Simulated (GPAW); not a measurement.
The system is Fe3Si.

```xyz
4
Lattice="2.8356 0.0000 0.0000 0.0000 2.8356 0.0000 0.0000 0.0000 5.5070" Properties=species:S:1:pos:R:3 pbc="T T T"
Fe    1.4178    1.4178    1.3340
Fe    0.0000    0.0000    2.7535
Fe    1.4178    1.4178    4.1730
Si    0.0000    0.0000    0.0000
```

Measurements of this composition are mostly on another form, of space group No. 225.

Program: GPAW 26.7.0. Alike in all runs: task band structure; potentials or basis PAW data sets generated in the run's folder for this functional, pw; spin collinear, ferromagnetic start; cell as given; k mesh 7 × 7 × 4; cutoff (eV) 600; smearing fermi-dirac 0.05 eV.

Q: Order these runs on this cell by their pressure, lowest first.
A. level PBEsol
B. level PBEsol+U; U Fe d U = 4 eV
C. level PBEsol+U; U Fe d U = 1 eV
D. level PBEsol+U; U Fe d U = 3 eV
E. level PBEsol+U; U Fe d U = 2 eV

A: A (-5.9 GPa), C (-2.2 GPa), E (5.9 GPa), D (15.1 GPa), B (22.0 GPa).

Caveats: the U is typed as a test and isn't derived for this compound (some runs).

Wall times with 4 atoms in the input: PBEsol band structure, 4 min; PBEsol+U band structure (4 runs), 4.1 to 4.7 min each. They ran on one thread of Arm Neoverse V1. Each time covers all that its run computed. The hosts were shared, so the times are rough.
